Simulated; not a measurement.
# Ge7I: what a guessed cell relaxes into, part 4 of 4

Aim: relax a trial structure of Ge7I and see where it ends.

DFT PBE, scalar-relativistic, plane waves, PAW. Earlier steps stand in the parts before.

## (6) Relaxation repeated from the relaxed cell

File input.yaml:

```yaml
crystal:
  lattice:
    - [7.5768369363, 0.0, 0.0]
    - [0.0, 7.5768369363, 0.0]
    - [0.0, 0.0, 7.5768369363]
  atoms:
    - { symbol: Ge, position: [0.1785236465, 0.5, 0.5] }
    - { symbol: Ge, position: [0.8214763535, 0.5, 0.5] }
    - { symbol: Ge, position: [0.5, 0.1785236465, 0.5] }
    - { symbol: Ge, position: [0.5, 0.8214763535, 0.5] }
    - { symbol: Ge, position: [0.5, 0.5, 0.1785236465] }
    - { symbol: Ge, position: [0.5, 0.5, 0.8214763535] }
    - { symbol: Ge, position: [0.5, 0.5, 0.5] }
    - { symbol: I, position: [0.0, 0.0, 0.0] }
basis:
  ecutwfc: 420
kpoints:
  mp_grid: { grid: [6, 6, 6] }
hamiltonian:
  xc: pbe
scf:
  occupations: { method: gaussian, width: 0.1 }
output:
  forces: true
  stress: true
  eigenvalues: true
relax:
  adjacent_minimum: "off"
  f_tol: 0.01
  max_steps: 80
  cell: { stress_tol: 0.05 }
```

Command:

```console
$ dft run input.yaml --threads 1 --pin off --max-ram 2560MiB --backend cpu --events-out ev --progress --plain --runs-dir out
```

What it wrote:

```text
Warning: RAYON_NUM_THREADS=1 ignored (pool sized by the plan → 1); use --threads N
Engine: dft, aarch64-unknown-linux-gnu
Pseudopotentials: kind: paw
Pseudopotential: Ge, paw, valence charge 14, recommended cutoff 420 eV (normal), Ge.paw
Pseudopotential: I, paw, valence charge 17, recommended cutoff 420 eV (normal), I.paw
Functional definition: PBE
  parameter kappa = 0.804
  parameter beta = 0.06672455060314922
  exchange = pbe_x(kappa = kappa, mu = beta*pi^2/3)
  correlation = pbe_c(beta = beta)
Crystal: 8 atoms, lattice volume = 434.975 Å³
Basis set: ecut = 420 eV, 8409 PW (Γ), exchange–correlation on 108×108×108 points (8 copies of the dense FFT grid, shifted against one another)
Bands: 69, of which v1, the nominal top of the filled ones, is band 58 counted from 1 (57 counted from 0)
Symmetry: 48 space group operations
Space group: Pm-3m (ITA 221), of the structure as read, at distance tolerance 7.6e-5 Å
k-points: 20 of 216
Non-local potential: Ge, projectors of the file, l = 0: 2, l = 1: 2, l = 2: 3, l = 3: 1
Non-local potential: I, projectors of the file, l = 0: 2, l = 1: 2, l = 2: 2, l = 3: 2
PAW form: soft (Blöchl's): semilocal exchange-correlation on the pseudo side does not see the compensation charge
PAW one-centre angular grid: Ge, 590 points (default); XC on 64 Gauss nodes
PAW one-centre angular grid: I, 590 points (default); XC on 64 Gauss nodes
Initial density: superposition of atomic densities (neutral atoms: chi_scale 0, normalization atom), corrected by the library's trained network
Initial wavefunctions: pseudopotential atomic-orbital guess
Functional: x = pbe(κ = 0.804, μ = 0.2195149727645171), c = pbe(β = 0.06672455060314922)
SCF iter   1: F=—  HF=-37570.002791 eV  |F-HF|=—  |Δ(HF+E_count)|=         —  Δρ=1.06e-2  dr2=3.43e0  ethr=1.77e-3  ⟨swp⟩=7.3  Hψ=5035  notcnv=0
preconditioner: auto → LDOS  [metal: Δε(μ)=0.010 eV  Ē_g=6.924 eV  σ=0.100 eV  W_gap=0.06  n_scr=80 (ndim 8)  ℏωp=10.5 eV  f_vac=0.391  D(μ)=9.47/eV (n_scr^D=56)  β→1.0]
SCF iter   2: F=—  HF=-37572.098993 eV  |F-HF|=—  |Δ(HF+E_count)|=    2.10e0  Δρ=5.68e-2  dr2=1.02e2  ethr=1.77e-3  ⟨swp⟩=3.1  Hψ=2419  notcnv=0  defer=48  recentre
SCF iter   3: F=—  HF=-37569.545545 eV  |F-HF|=—  |Δ(HF+E_count)|=    2.55e0  Δρ=8.62e-3  dr2=2.47e0  ethr=1.77e-3  ⟨swp⟩=2.8  Hψ=2198  notcnv=0  defer=20
SCF iter   4: F=—  HF=-37569.187538 eV  |F-HF|=—  |Δ(HF+E_count)|=   3.58e-1  Δρ=7.10e-3  dr2=1.72e0  ethr=1.77e-3  ⟨swp⟩=1.0  Hψ=1600  notcnv=0  defer=25
SCF iter   5: F=—  HF=-37568.816345 eV  |F-HF|=—  |Δ(HF+E_count)|=   3.71e-1  Δρ=4.73e-3  dr2=8.22e-1  ethr=1.50e-3  ⟨swp⟩=1.9  Hψ=1425  notcnv=0  defer=29
SCF iter   6: F=—  HF=-37568.606041 eV  |F-HF|=—  |Δ(HF+E_count)|=   2.10e-1  Δρ=8.92e-4  dr2=2.54e-2  ethr=7.15e-4  ⟨swp⟩=1.9  Hψ=1615  notcnv=0  defer=44
SCF iter   7: F=—  HF=-37569.059508 eV  |F-HF|=—  |Δ(HF+E_count)|=   4.53e-1  Δρ=2.31e-2  dr2=1.81e1  ethr=2.21e-5  ⟨swp⟩=2.4  Hψ=1934  notcnv=0  defer=44
SCF iter   8: F=—  HF=-37568.659168 eV  |F-HF|=—  |Δ(HF+E_count)|=   4.00e-1  Δρ=5.53e-3  dr2=1.13e0  ethr=2.21e-5  ⟨swp⟩=2.0  Hψ=1896  notcnv=0  defer=38
SCF iter   9: F=—  HF=-37568.694416 eV  |F-HF|=—  |Δ(HF+E_count)|=   3.52e-2  Δρ=3.83e-3  dr2=4.52e-1  ethr=2.21e-5  ⟨swp⟩=3.0  Hψ=1892  notcnv=0  defer=38
SCF iter  10: F=—  HF=-37568.665538 eV  |F-HF|=—  |Δ(HF+E_count)|=   2.89e-2  Δρ=3.23e-3  dr2=3.38e-1  ethr=2.21e-5  ⟨swp⟩=1.4  Hψ=1614  notcnv=0  defer=38
SCF iter  11: F=—  HF=-37568.627960 eV  |F-HF|=—  |Δ(HF+E_count)|=   3.76e-2  Δρ=2.21e-3  dr2=1.60e-1  ethr=2.21e-5  ⟨swp⟩=2.0  Hψ=1672  notcnv=0  defer=38
SCF iter  12: F=—  HF=-37568.616929 eV  |F-HF|=—  |Δ(HF+E_count)|=   1.10e-2  Δρ=1.73e-3  dr2=9.82e-2  ethr=2.21e-5  ⟨swp⟩=1.1  Hψ=1332  notcnv=0  defer=38
SCF iter  13: F=—  HF=-37568.602782 eV  |F-HF|=—  |Δ(HF+E_count)|=   1.41e-2  Δρ=1.06e-4  dr2=3.38e-4  ethr=2.21e-5  ⟨swp⟩=2.0  Hψ=1665  notcnv=0  defer=38
SCF iter  14: F=—  HF=-37568.602742 eV  |F-HF|=—  |Δ(HF+E_count)|=   3.97e-5  Δρ=2.47e-5  dr2=4.04e-6  ethr=2.94e-7  ⟨swp⟩=1.9  Hψ=1638  notcnv=0  defer=38
SCF iter  15: F=—  HF=-37568.602997 eV  |F-HF|=—  |Δ(HF+E_count)|=   2.54e-4  Δρ=1.61e-5  dr2=4.73e-6  ethr=3.51e-9  ⟨swp⟩=2.0  Hψ=1716  notcnv=0  defer=38
SCF iter  16: F=—  HF=-37568.602998 eV  |F-HF|=—  |Δ(HF+E_count)|=   8.26e-7  Δρ=4.67e-6  dr2=2.27e-7  ethr=3.51e-9  ⟨swp⟩=2.0  Hψ=1577  notcnv=0  defer=38
SCF iter  17: F=—  HF=-37568.602998 eV  |F-HF|=—  |Δ(HF+E_count)|=   1.28e-8  Δρ=2.62e-6  dr2=2.34e-7  ethr=8.70e-11  ⟨swp⟩=11.4  Hψ=6114  notcnv=0
SCF iter  18: F=-37568.602998 eV  HF=-37568.602998 eV  |F-HF|=9.19e-9  |Δ(HF+E_count)|=   1.82e-8  Δρ=6.65e-7  dr2=1.26e-8  ethr=8.70e-11  ⟨swp⟩=2.3  Hψ=3314  notcnv=0
SCF 1 converged in 18 iterations: F = -37568.602998 eV  dr2 = 1.26e-8
relax step   1: F+E_penalty+E_count = -37568.60299754 eV  Δ(F+E_penalty+E_count) = +0.000e0 eV  max|allowed force component| = 3.789e-3 eV/Å  Δτ_max = 0.0000 Å  P = -0.040 GPa  Ω = 434.975 Å³  (18 SCF iters, dr2 threshold 1.00e-7 eV, accepted)
Initial density: handed on by an earlier stage of this run
Initial wavefunctions: pseudopotential atomic-orbital guess (no wavefunctions were taken with the density)
iter 1 solved again at ethr=2.19e-7 eV; its pass at ethr=3.10e-3 eV (dr2=2.52e-4 eV) is discarded
SCF iter   1: F=—  HF=-37568.602745 eV  |F-HF|=—  |Δ(HF+E_count)|=         —  Δρ=1.06e-6  dr2=1.25e-8  ethr=2.19e-7  ⟨swp⟩=3.0  Hψ=8938  notcnv=0
eigensolver tolerance schedule: the retry pair's looser diagonalisation over-reported the residual by 20188.63 of it (diagonalisation noise at an unbounded share of the residual, at the tolerance the schedule requests for it); recorded, not acted on — ethr = c·dr2/N_el stays at c = 1.0e-1
preconditioner: auto → LDOS  [metal: Δε(μ)=0.025 eV  Ē_g=6.443 eV  σ=0.100 eV  W_gap=0.14  n_scr=80 (ndim 8)  ℏωp=10.5 eV  f_vac=0.410  D(μ)=7.72/eV (n_scr^D=32)  β→1.0]
SCF iter   2: F=—  HF=-37568.602998 eV  |F-HF|=—  |Δ(HF+E_count)|=   2.53e-4  Δρ=1.51e-6  dr2=5.53e-9  ethr=1.08e-11  ⟨swp⟩=3.0  Hψ=3629  notcnv=0
SCF iter   3: F=—  HF=-37568.602998 eV  |F-HF|=—  |Δ(HF+E_count)|=   6.48e-9  Δρ=3.21e-7  dr2=3.71e-10  ethr=4.81e-12  ⟨swp⟩=2.0  Hψ=2409  notcnv=0
SCF iter   4: F=-37568.602998 eV  HF=-37568.602998 eV  |F-HF|=7.28e-11  |Δ(HF+E_count)|=  1.16e-10  Δρ=1.31e-7  dr2=5.83e-11  ethr=1.00e-12  ⟨swp⟩=6.7  Hψ=5483  notcnv=0
SCF 2 converged in 4 iterations: F = -37568.602998 eV  dr2 = 5.83e-11
relax step   2: F+E_penalty+E_count = -37568.60299755 eV  Δ(F+E_penalty+E_count) = -9.612e-9 eV  max|allowed force component| = 3.805e-3 eV/Å  Δτ_max = 0.0000 Å  P = -0.040 GPa  Ω = 434.975 Å³  stress off target by 3.97e-2 GPa  SCF on the basis re-selected at this cell (its energy is not comparable with the rows above)  (4 SCF iters)
basis re-selected at this cell: Δ(F+E_penalty+E_count) = -9.612e-9 eV, ΔP = +0.000 GPa vs the last step (what re-selecting the basis moved, of the pressure what is left beyond the Pulay correction that the steps carried, after the strain that the cell walked since its last selection, with what the two solves' SCF thresholds leave and, on support functions, any second-order correction that the steps lacked; it is no measure of the basis error at this ecutwfc). This SCF's stress stands 3.97e-2 GPa from its target on what of the cell is left free (relax.cell.stress_tol is 5.00e-2 GPa) and its largest allowed force component is 3.80e-3 eV/Å (relax.f_tol is 1.00e-2 eV/Å): within both
SCF converged after 4 iterations
Free energy (F): -37568.602998 eV
Harris-Foulkes:  -37568.602998 eV  (|F-HF|=7.28e-11)
Internal energy: -37568.564393 eV  (E = F + TS)
E sigma→0 (E₀):  -37568.583695 eV
Entropy (-TS):   -0.038604 eV (-4.826 meV/atom)
Fermi energy:    0.935086 eV
--- Per-component energies (eV) ---
  E_band       = -2236.276086
  E_kinetic    = 947.927292
  E_local      = -28247.991169  (includes V_loc(G=0)·N_el)
  E_nonlocal   = 2811.531269
  E_hartree    = 12684.002961
  E_xc         = -645.782260
  E_vxc        = -563.766558  (∫ρ·V_xc dr)
  E_paw        = -18925.227967  (= ΣΔE_a)
  E_vpaw       = -2551.984239  (= ΣTr[D̂ρ^β])
  E_aug_tail   = 0.002205  (compensation charges beyond the density's cutoff)
  E_ewald      = -6193.026724
  E_smearing   = -0.038604  (= −TS)
  E_closure    = 0.000000  (closes the sum)
  Σ components = -37568.602998   (vs F -37568.602998, Δ=0.00e0)
--- Forces (eV/Å), atoms counted from 1 ---
  atom   1  Ge     0.00380482     0.00000000     0.00000000
  atom   2  Ge    -0.00380482    -0.00000000     0.00000000
  atom   3  Ge    -0.00000000     0.00380482     0.00000000
  atom   4  Ge     0.00000000    -0.00380482     0.00000000
  atom   5  Ge    -0.00000000     0.00000000     0.00380482
  atom   6  Ge    -0.00000000     0.00000000    -0.00380482
  atom   7  Ge    -0.00000000    -0.00000000    -0.00000000
  atom   8  I      0.00000000    -0.00000000     0.00000000
  max |Σ_I F_I| component: 3.82e-17 eV/Å
--- Stress (GPa, compression-positive) ---
       -0.039710      -0.000000       0.000000
       -0.000000      -0.039710       0.000000
        0.000000       0.000000      -0.039710
  P = ⅓ Tr σ = -0.0397 GPa (-0.397 kbar)
--- Band table (eV; the first three rows and the last of 20) ---
  k-point 0: bands = ["-42.0587", "-42.0587", "-42.0586", "-42.0586", "-42.0586", "-24.3025", "-24.3025", "-24.1828", "-24.1333", "-24.1333", "-24.1333", "-24.1174", "-24.1174", "-24.1154", "-24.1154", "-24.1154", "-24.1142", "-24.1142", "-24.1142", "-24.1134", "-24.1122", "-24.1122", "-24.1122", "-24.1081", "-24.1079", "-24.1079", "-24.1032", "-24.1032", "-24.1032", "-24.0641", "-24.0641", "-24.0641", "-24.0597", "-24.0597", "-24.0597", "-23.8918", "-23.8918", "-23.8918", "-23.8575", "-23.8575", "-11.0735", "-9.4249", "-7.4787", "-7.4787", "-7.1056", "-7.1056", "-7.1056", "-6.0530", "-0.0597", "-0.0597", "-0.0597", "0.2053", "0.2053", "0.2053", "0.5890", "0.5890", "0.5890", "0.6484", "0.6484", "0.8952", "0.8952", "0.8952", "1.6727", "1.6727", "1.6727", "2.9042", "4.4209", "4.4209", "4.4209"]
  k-point 1: bands = ["-42.0587", "-42.0587", "-42.0586", "-42.0586", "-42.0586", "-24.3025", "-24.2956", "-24.1814", "-24.1399", "-24.1399", "-24.1333", "-24.1176", "-24.1175", "-24.1154", "-24.1151", "-24.1151", "-24.1143", "-24.1142", "-24.1134", "-24.1134", "-24.1113", "-24.1091", "-24.1091", "-24.1080", "-24.1079", "-24.1077", "-24.1034", "-24.0990", "-24.0990", "-24.0761", "-24.0654", "-24.0654", "-24.0641", "-24.0594", "-24.0594", "-23.8926", "-23.8926", "-23.8918", "-23.8575", "-23.8493", "-11.0602", "-9.4249", "-7.8105", "-7.4786", "-7.1045", "-7.1045", "-6.8990", "-5.7466", "-0.9913", "-0.1714", "-0.1714", "0.1430", "0.1430", "0.2066", "0.4773", "0.6020", "0.6020", "0.6487", "0.8825", "0.9914", "1.0937", "1.0937", "1.7771", "1.7771", "1.9147", "3.4394", "4.2190", "4.2190", "4.4210"]
  k-point 2: bands = ["-42.0587", "-42.0587", "-42.0586", "-42.0586", "-42.0586", "-24.3025", "-24.2798", "-24.1753", "-24.1480", "-24.1480", "-24.1331", "-24.1199", "-24.1179", "-24.1160", "-24.1152", "-24.1151", "-24.1151", "-24.1151", "-24.1133", "-24.1133", "-24.1103", "-24.1083", "-24.1079", "-24.1079", "-24.1075", "-24.1075", "-24.1069", "-24.1041", "-24.0875", "-24.0875", "-24.0693", "-24.0693", "-24.0641", "-24.0590", "-24.0590", "-23.8942", "-23.8942", "-23.8918", "-23.8575", "-23.8353", "-11.0326", "-9.4251", "-8.1539", "-7.4783", "-7.1024", "-7.1024", "-6.7944", "-4.9835", "-2.2743", "-0.3647", "-0.3647", "0.1188", "0.1188", "0.2092", "0.5224", "0.6207", "0.6207", "0.6492", "0.8577", "0.9450", "1.2527", "1.2527", "2.0731", "2.2296", "2.2296", "3.6868", "3.6868", "4.4214", "4.7800"]
  k-point 19: bands = ["-42.0587", "-42.0587", "-42.0586", "-42.0586", "-42.0586", "-24.2385", "-24.2385", "-24.1653", "-24.1653", "-24.1653", "-24.1619", "-24.1619", "-24.1619", "-24.1174", "-24.1151", "-24.1151", "-24.1151", "-24.1131", "-24.1131", "-24.1119", "-24.1119", "-24.1094", "-24.1094", "-24.1094", "-24.1041", "-24.1009", "-24.1009", "-24.1009", "-24.0787", "-24.0763", "-24.0763", "-24.0763", "-24.0708", "-24.0708", "-24.0708", "-23.8986", "-23.8986", "-23.8986", "-23.8174", "-23.8174", "-10.8954", "-9.4243", "-8.2773", "-8.2773", "-8.2773", "-5.2754", "-5.2754", "-3.0389", "-3.0310", "-3.0310", "-3.0310", "-0.8547", "-0.8547", "-0.8547", "0.6439", "0.6439", "0.6439", "1.9581", "1.9581", "1.9581", "2.5098", "2.5098", "2.5098", "2.5953", "2.5953", "2.5953", "5.4430", "5.8134", "5.8134"]
--- Relaxed structure (1 steps of the walk, 1 accepted, 1 SCFs on fresh bases) ---
  F+E_penalty+E_count = -37568.60299755 eV   max|allowed force component| = 3.805e-3 eV/Å   (the final SCF, on the basis selected at the relaxed cell)
  cell:  # Å, volume = 434.9745 Å³
    - [7.5768369363, 0.0, 0.0]
    - [0.0, 7.5768369363, 0.0]
    - [0.0, 0.0, 7.5768369363]
  atoms:
    - { symbol: Ge, position: [0.17852364650000002, 0.5000000000000001, 0.5000000000000001] }
    - { symbol: Ge, position: [0.8214763535000001, 0.5000000000000001, 0.5000000000000001] }
    - { symbol: Ge, position: [0.5000000000000001, 0.17852364650000002, 0.5000000000000001] }
    - { symbol: Ge, position: [0.5000000000000001, 0.8214763535000001, 0.5000000000000001] }
    - { symbol: Ge, position: [0.5000000000000001, 0.5000000000000001, 0.17852364650000002] }
    - { symbol: Ge, position: [0.5000000000000001, 0.5000000000000001, 0.8214763535000001] }
    - { symbol: Ge, position: [0.5000000000000001, 0.5000000000000001, 0.5000000000000001] }
    - { symbol: I, position: [0.0, 0.0, 0.0] }
```

Run time: 2.7 min. Hardware: 1 thread of Arm Neoverse N1, shared host; peak memory 0.82 GiB.

Relaxation path:

| step | energy from step 1 (eV/cell) | largest force component (eV/Å) | pressure (GPa) | volume (Å³) |
| --- | --- | --- | --- | --- |
| 1 | 0.0000 | 0.0038 | -0.04 | 434.97 |
| 2 | 0.0000 | 0.0038 | -0.04 | 434.97 |

Step 1 is the start. Step 2 repeats the geometry before it on a plane-wave basis chosen anew for that cell, so its energy need not be comparable with the rows above.

|  | before | after | change |
| --- | --- | --- | --- |
| a (Å) | 7.577 | 7.577 | 0.0 % |
| b (Å) | 7.577 | 7.577 | 0.0 % |
| c (Å) | 7.577 | 7.577 | 0.0 % |
| volume (Å³/atom) | 54.37 | 54.37 | 0.0 % |
| shortest distance (Å) | 2.436 | 2.436 | 0.0 % |
| space group (0.01 Å) | Pm-3m | Pm-3m | same |

Forces and stress were held to the start's 48 operations: a distortion of lower symmetry was not tested.

## (7) Outcome

The summary covers parts 1 to 4. Changes of volume or cell count from the first structure of part 1.

| quantity | value |
| --- | --- |
| symmetry at the end (tolerance 0.05 Å) | space group Pm-3m (No. 221) |
| conventional cell | a = 7.577 Å, b = 7.577 Å, c = 7.577 Å, α = 90.00°, β = 90.00°, γ = 90.00° |
| volume | 54.37 Å³/atom |
| energy over the elements | +1.15 eV/atom |
| gap on the mesh | none (metal) |

The space group Pm-3m (No. 221) is kept, and the volume per atom grows by 131.9 % from the first guess. With a positive formation energy it can't be a ground state. No finished test with a distortion of lower symmetry is shown, so the end may be a saddle point. Spin-orbit coupling is left out for I. Spin polarisation is off in the runs that give these values; a magnetic solution could lie lower.
